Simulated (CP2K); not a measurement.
# CH4SZn (SMILES S[CH2][ZnH]): levels of theory compared

Wanted: a comparison of 3 runs (PM6, GFN1-xTB, DFTB3-DIAG-D3(BJ)) of CH4SZn. 

The calculation is run with CP2K 2026.2.

3 further runs of the same task are left out: 1 that didn't finish, 2 set aside as unsound or not needed.

## (1) Starting point

The species is CH4SZn (7 atoms), meant as a singlet with charge 0. As SMILES, `S[CH2][ZnH]`. The shape comes from GFN2-xTB, which is rough for such elements, and wasn't checked as a minimum. This is one conformer, not always the lowest.

Bond lengths: S1–C2 1.846 Å, C2–Zn3 2.016 Å, S1–H4 1.334 Å, C2–H5 1.086 Å, C2–H6 1.088 Å, Zn3–H7 1.517 Å. Angles: S1–C2–Zn3 97.1°, S1–C2–H5 106.8°, S1–C2–H6 103.3°, Zn3–C2–H5 123.8°, Zn3–C2–H6 115.5°, C2–S1–H4 97.3°, C2–Zn3–H7 152.2°, H5–C2–H6 107.4°.

## (2) Energy and gradient at PM6 (run 1)

Contents of molecule.inp:

```
&GLOBAL
    PROJECT molecule
    RUN_TYPE ENERGY_FORCE
    PRINT_LEVEL MEDIUM
&END

&FORCE_EVAL
    METHOD QUICKSTEP
    &DFT
        &QS
            METHOD PM6
            EPS_DEFAULT 1.0E-10
            &SE
                &COULOMB
                    CUTOFF [angstrom] 50
                    RC_RANGE [angstrom] 0
                &END
                &EXCHANGE
                    CUTOFF [angstrom] 50
                    RC_RANGE [angstrom] 0
                &END
            &END
        &END
        &POISSON
            PERIODIC NONE
            POISSON_SOLVER ANALYTIC
        &END
        &SCF
            SCF_GUESS ATOMIC
            EPS_SCF 1.0E-07
            MAX_SCF 100
            LEVEL_SHIFT 1
            EPS_DIIS 0.5
            &DIAGONALIZATION
                ALGORITHM STANDARD
            &END
            &MIXING
                METHOD DIRECT_P_MIXING
                ALPHA 0.4
            &END
        &END
        &PRINT
            &MOMENTS
                PERIODIC F
                REFERENCE COM
                MAX_MOMENT 1
            &END
            &MO ON
                ENERGIES T
                OCCUPATION_NUMBERS T
                NDIGITS 6
                &EACH
                    QS_SCF 0
                &END
                ADD_LAST NUMERIC
            &END
            &HIRSHFELD OFF
            &END
        &END
    &END
    &SUBSYS
        &CELL
            ABC 19.7 18.1 19
            PERIODIC NONE
        &END
        &COORD
            UNIT bohr
            S     -2.0254652     1.6403579    -1.2329140
            C     -0.1853065     0.4438967     1.4783894
            Zn     2.5913625    -1.2191757    -0.5306540
            H     -3.1123789    -0.5424270    -1.8708289
            H     -1.4975702    -0.5801270     2.6784033
            H      0.3521694     2.1573491     2.4793585
            H      3.8771889    -1.8998929    -3.0017544
        &END
        &TOPOLOGY
            &CENTER_COORDINATES
            &END
        &END
    &END
    &PRINT
        &FORCES ON
        &END
    &END
&END
```

Command:

```console
$ OMP_NUM_THREADS=1 cp2k.psmp -i molecule.inp -o molecule.out
```

Log:

```text
CP2K| version string:                                       CP2K version 2026.2
[...]
 GLOBAL| Method name                                                        CP2K
[...]
 GLOBAL| Run type                                                   ENERGY_FORCE
[...]
                             - Atoms:                                          7
[...]
                             - Spherical basis functions:                     21
[...]
 Number of electrons:                                                         16
[...]
     1 P_Mix/Diag. 0.40E+00    0.0     0.97571102       -10.0302155306 -1.00E+01
[...]
    78 DIIS/Diag.  0.19E-06    0.0     0.00000010       -13.8814820666 -1.15E-13
  *** SCF run converged in    78 steps ***
  Core-core repulsion energy [eV]:                            593.59322548497823
  Core Hamiltonian energy [eV]:                              -580.00616865699021
  Two-electron integral energy [eV]:                         -782.64278767883525
  Electronic energy [eV]:                                    -971.32756249640795
  Total energy [eV]:                                         -377.73433701142960
  Atomic reference energy [eV]:                               379.98568352204171
  Heat of formation [kcal/mol]:                                51.91728800754564
[...]
 SE_DIPOLE| Moment [Debye]         -1.98204470       2.15484721      -0.58912440
 SE_DIPOLE| Derivative [a.u.]       0.00000000       0.00000000       0.00000000
 ENERGY| Total FORCE_EVAL ( QS ) energy [hartree]            -13.881482066573454
 FORCES| Atomic forces [hartree/bohr]
 FORCES|   Atom     x               y               z               |f|
 FORCES|      1 -9.90904896E-04  5.94820938E-03  2.73214788E-03   6.62025071E-03
 FORCES|      2  8.86910170E-03 -3.22289757E-03 -2.44972987E-02   2.62519652E-02
 FORCES|      3 -4.71838306E-02  2.70222502E-02  6.84429330E-02   8.74125332E-02
 FORCES|      4 -8.11556720E-03 -5.01843476E-03 -4.98533175E-03   1.07657165E-02
 FORCES|      5  3.56417012E-03 -5.91459748E-03  6.66524202E-03   9.59745920E-03
 FORCES|      6  5.46152323E-03  2.58058808E-03  9.08371441E-03   1.09087826E-02
 FORCES|      7  3.83955076E-02 -2.13951179E-02 -5.74414069E-02   7.23289797E-02
 FORCES| Sum     2.49800181E-16 -1.11022302E-16 -8.18789481E-16
 FORCES| Total atomic force                                       8.63216251E-16
[...]
```

Wall time 0.52 s (1 thread of Arm Neoverse N1, shared host); peak memory 0.14 GiB.

## (3) A single-point energy at GFN1-xTB (run 2)

Contents of gas.inp:

```
&GLOBAL
 PROJECT gas
 RUN_TYPE ENERGY
 PRINT_LEVEL MEDIUM
&END
&FORCE_EVAL
 METHOD QUICKSTEP
 &DFT
  &QS
   METHOD XTB
   EPS_DEFAULT 1.0E-10
   &XTB
    GFN_TYPE 1
    CHECK_ATOMIC_CHARGES F
   &END
  &END
  &POISSON
   PERIODIC NONE
   POISSON_SOLVER ANALYTIC
  &END
  &SCF
   SCF_GUESS ATOMIC
   EPS_SCF 1.0E-07
   MAX_SCF 100
   ADDED_MOS 8
   &DIAGONALIZATION
    ALGORITHM STANDARD
   &END
   &MIXING
    METHOD BROYDEN_MIXING
    ALPHA 0.2
    NBUFFER 8
   &END
   &SMEAR ON
    METHOD FERMI_DIRAC
    ELECTRONIC_TEMPERATURE [K] 300
   &END
  &END
  &PRINT
   &MOMENTS
    PERIODIC F
    REFERENCE COM
    MAX_MOMENT 1
   &END
   &MO ON
    ENERGIES T
    OCCUPATION_NUMBERS T
    NDIGITS 6
    &EACH
     QS_SCF 0
    &END
    ADD_LAST NUMERIC
   &END
   &HIRSHFELD OFF
   &END
  &END
 &END
 &SUBSYS
  &CELL
   ABC 13.7 12.1 13
   PERIODIC NONE
  &END
  &COORD
   UNIT bohr
   S     -2.0254652     1.6403579    -1.2329140
   C     -0.1853065     0.4438967     1.4783894
   Zn     2.5913625    -1.2191757    -0.5306540
   H     -3.1123789    -0.5424270    -1.8708289
   H     -1.4975702    -0.5801270     2.6784033
   H      0.3521694     2.1573491     2.4793585
   H      3.8771889    -1.8998929    -3.0017544
  &END
  &TOPOLOGY
   &CENTER_COORDINATES
   &END
  &END
 &END
&END
```

Command:

```console
$ OMP_NUM_THREADS=1 cp2k.psmp -i gas.inp -o gas.out
```

Log:

```text
CP2K| version string:                                       CP2K version 2026.2
[...]
 GLOBAL| Method name                                                        CP2K
[...]
 GLOBAL| Run type                                                         ENERGY
[...]
                             - Atoms:                                          7
[...]
                             - Spherical basis functions:                     25
[...]
 Number of electrons:                                                         16
[...]
     1 NoMix/Diag. 0.20E+00    0.0     0.41569064        -8.7051458145 -8.71E+00
[...]
    38 Broy./Diag. 0.20E+00    0.0     0.00000008        -8.7254331789  1.35E-09
  *** SCF run converged in    38 steps ***
[...]
  Fermi energy:                                                -0.24320238731833
[...]
 TB_DIPOLE| Moment [Debye]          0.29795609      -1.02754413       0.46422672
 TB_DIPOLE| Derivative [a.u.]       0.00000000       0.00000000       0.00000000
[...]
 ENERGY| Total FORCE_EVAL ( QS ) energy [hartree]             -8.725433178913924
[...]
```

Run time: 0.52 s. Hardware: 1 thread of Arm Neoverse N1, shared host; peak memory 0.15 GiB.

## (4) Energy and forces at DFTB3-DIAG-D3(BJ) (run 3)

Contents of molecule.inp:

```
&GLOBAL
  PROJECT_NAME molecule
  RUN_TYPE ENERGY_FORCE
  PRINT_LEVEL MEDIUM
&END GLOBAL

&FORCE_EVAL
  METHOD Quickstep
  &DFT
    CHARGE 0
    MULTIPLICITY 1
    &QS
      METHOD DFTB
      EPS_DEFAULT 1.0E-10
      &DFTB
        SELF_CONSISTENT T
        DIAGONAL_DFTB3 T
        HB_SR_GAMMA T
        DISPERSION T
        &PARAMETER
          PARAM_FILE_PATH DFTB/scc
          PARAM_FILE_NAME scc_parameter
          UFF_FORCE_FIELD uff_table
          DISPERSION_TYPE D3(BJ)
          DISPERSION_PARAMETER_FILE dftd3.dat
          D3BJ_SCALING 1.0 0.5719 0.5883 3.6017
        &END PARAMETER
      &END DFTB
    &END QS
    &POISSON
      PERIODIC NONE
      POISSON_SOLVER ANALYTIC
    &END POISSON
    &SCF
      SCF_GUESS ATOMIC
      EPS_SCF 1.0E-07
      MAX_SCF 30
      &OT ON
        MINIMIZER CG
        PRECONDITIONER FULL_SINGLE_INVERSE
      &END OT
      &OUTER_SCF
        EPS_SCF 1.0E-07
        MAX_SCF 8
      &END OUTER_SCF
    &END SCF
    &PRINT
      &MOMENTS
        PERIODIC F
        REFERENCE COM
        MAX_MOMENT 1
      &END MOMENTS
      &MO_CUBES
        NLUMO 3
        NHOMO -1
        WRITE_CUBE F
      &END MO_CUBES
      &HIRSHFELD OFF
      &END HIRSHFELD
    &END PRINT
  &END DFT
  &SUBSYS
    &CELL
      ABC [angstrom] 11.7 10.1 11
      PERIODIC NONE
    &END CELL
    &COORD
      S     -1.071830     0.868040    -0.652430
      C     -0.098060     0.234900     0.782330
      Zn     1.371290    -0.645160    -0.280810
      H     -1.647000    -0.287040    -0.990000
      H     -0.792480    -0.306990     1.417350
      H      0.186360     1.141620     1.312020
      H      2.051720    -1.005380    -1.588460
    &END COORD
    &TOPOLOGY
      &CENTER_COORDINATES
      &END CENTER_COORDINATES
    &END TOPOLOGY
    &KIND S
      DFTB3_PARAM -0.11
    &END KIND
    &KIND C
      DFTB3_PARAM -0.1492
    &END KIND
    &KIND Zn
      DFTB3_PARAM -0.03
    &END KIND
    &KIND H
      DFTB3_PARAM -0.1857
    &END KIND
  &END SUBSYS
  &PRINT
    &FORCES ON
    &END FORCES
  &END PRINT
&END FORCE_EVAL
```

Command:

```console
$ OMP_NUM_THREADS=1 cp2k.psmp -i molecule.inp -o molecule.out
```

Log:

```text
CP2K| version string:                                       CP2K version 2026.2
[...]
 GLOBAL| Method name                                                        CP2K
[...]
 GLOBAL| Run type                                                   ENERGY_FORCE
[...]
 *** WARNING in qs_kind_types.F:2297 :: Information provided in the input ***
 *** file regarding BASIS for KIND <S> will be ignored!                   ***
 *** WARNING in qs_kind_types.F:2297 :: Information provided in the input ***
 *** file regarding BASIS for KIND <C> will be ignored!                   ***
 *** WARNING in qs_kind_types.F:2297 :: Information provided in the input ***
 *** file regarding BASIS for KIND <Zn> will be ignored!                  ***
 *** WARNING in qs_kind_types.F:2297 :: Information provided in the input ***
 *** file regarding BASIS for KIND <H> will be ignored!                   ***
[...]
                             - Atoms:                                          7
[...]
                             - Spherical basis functions:                     26
[...]
 Number of electrons:                                                         26
[...]
     1 OT CG       0.80E-01    0.0     0.21449144        -8.3157964740 -8.32E+00
[...]
     3 OT CG       0.11E+00    0.0     0.00000003        -9.8972480037 -3.34E-13
  *** SCF run converged in     3 steps ***
[...]
 TB_DIPOLE| Moment [Debye]          0.60589436      -1.26478307       1.20859361
 TB_DIPOLE| Derivative [a.u.]       0.00000000       0.00000000       0.00000000
 *** WARNING in qs_scf_post_tb.F:608 :: Printing of MO cube files not ***
 *** implemented for TB methods.                                      ***
 ENERGY| Total FORCE_EVAL ( QS ) energy [hartree]             -9.897248003729718
 FORCES| Atomic forces [hartree/bohr]
 FORCES|   Atom     x               y               z               |f|
 FORCES|      1  2.92741099E-03  7.99127766E-03 -4.28127975E-04   8.52135830E-03
 FORCES|      2 -6.14822318E-03  9.14952933E-03 -2.15212937E-03   1.12314824E-02
 FORCES|      3  3.19380792E-03 -1.88880664E-03 -1.21824530E-02   1.27349974E-02
 FORCES|      4 -6.12716152E-03 -8.83158817E-03 -4.14316119E-03   1.15197588E-02
 FORCES|      5 -8.09558647E-04 -6.45716718E-03  6.14445299E-03   8.95012266E-03
 FORCES|      6  4.90483132E-03  1.66857131E-03  6.23740765E-03   8.10843725E-03
 FORCES|      7  2.05889313E-03 -1.63181631E-03  6.52401086E-03   7.03310622E-03
 FORCES| Sum     1.56125113E-17  7.43762690E-17  1.90819582E-17
 FORCES| Total atomic force                                       7.83562444E-17
[...]
```

Run time: 0.97 s. Hardware: 1 thread of Arm Neoverse N1, shared host; peak memory 0.15 GiB.

## (5) All runs side by side

```csv
run,level,task,level shift,energy (Eh),dipole moment (D),HOMO energy (eV),LUMO energy (eV),wall time
1,PM6,gradient,1,-13.881482,2.99,-8.17,-0.72,0.52 s
2,GFN1-xTB,energy,–,-8.725433,1.17,-10.10,-5.72,0.52 s
3,DFTB3-DIAG-D3(BJ),gradient,–,-9.897248,1.85,–,–,0.97 s
```

## (6) Results

| quantity | value |
| --- | --- |
| run 3: total energy | -9.89725 Eh |
| run 3: dipole moment (from atomic charges alone) | 1.85 D |
| run 3: dispersion energy | -12.65 kJ/mol |
| run 3: largest force on an atom | 0.655 eV/Å |

In words: The dipole moment (its size) runs from 1.17 D (GFN1-xTB) to 2.99 D (PM6). Some of these are taken from atomic charges alone. Force-field and semi-empirical energies have zeros of their own, so their totals don't compare. All runs together took 2 s, the longest 0.97 s.
